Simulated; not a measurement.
# LaN: a single-point run

Aim: a sound single-point run of LaN. The structure is shown as the input types it. The cell is built on a prototype (wurtzite) and needn't be the phase found in nature.

Method: density functional or hybrid calculation with the settings of its input, plane waves (as first typed).

1 further run of the same task is left out (for a known fault of the program).

## 1. Starting point

It takes space group P6_3mc (No. 186, hexagonal). The conventional cell has a = 4.155 Å, b = 4.155 Å, c = 5.867 Å, α = 90.00°, β = 90.00°, γ = 120.00°. La (site symmetry 3m) has 4 N at 2.44 to 2.46 Å as nearest neighbours. N (site symmetry 3m) is surrounded by 4 La at 2.44 to 2.46 Å.

The input asks for a charge of +2 e on the cell.

Coordinates:

```xyz
4
Lattice="4.1549 0.0000 0.0000 -2.0774 3.5982 0.0000 0.0000 0.0000 5.8671" Properties=species:S:1:pos:R:3 pbc="T T T"
La    0.0000    2.3988   -0.1322
La    2.0774    1.1994    2.8014
N     0.0000    2.3988    2.3324
N     2.0774    1.1994    5.2660
```

## 2. Running it

Input file input.yaml:

```yaml
crystal:
  lattice:
    - [4.1548826543, 0.0, 0.0]
    - [-2.0774413271, 3.5982339283, 0.0]
    - [0.0, 0.0, 5.8671355043]
  atoms:
    - { symbol: La, position: [0.3333333333, 0.6666666667, -0.0225345624] }
    - { symbol: La, position: [0.6666666667, 0.3333333333, 0.4774654376] }
    - { symbol: "N", position: [0.3333333333, 0.6666666667, 0.3975345624] }
    - { symbol: "N", position: [0.6666666667, 0.3333333333, 0.8975345624] }
kpoints:
  mp_grid: { grid: [6, 6, 4] }
hamiltonian:
  xc: r2scan
scf:
  occupations: { method: fixed }
  n_extra_bands: 5
  max_iter: 99
output:
  forces: true
  stress: true
  eigenvalues: true
total_charge: 2
```

Launch:

```console
$ dft run input.yaml --threads 4 --pin off --max-ram 3686MiB --backend cpu --events-out ev --progress --plain --runs-dir out
```

What happens when this is run?

The program finished normally, with warnings (band overlap at count, metallic iterate, unresolved pair at count). It gives a pressure of 20 GPa, which is large; a structure far from rest gives such values too, whatever the setting.

Look at the input: total_charge is 2. The typed charge changes the electron count, so this is no longer the system that was meant.

The test: delete total_charge (the default then holds).

Of two timed runs behind this (inputs of 4 atoms), the shorter took 5.3 s of wall time and the longer 6.6 s, on 4 threads of Arm Neoverse N1. For example: r2SCAN single point, 5.3 s. The hosts were shared, and the program was a development build.
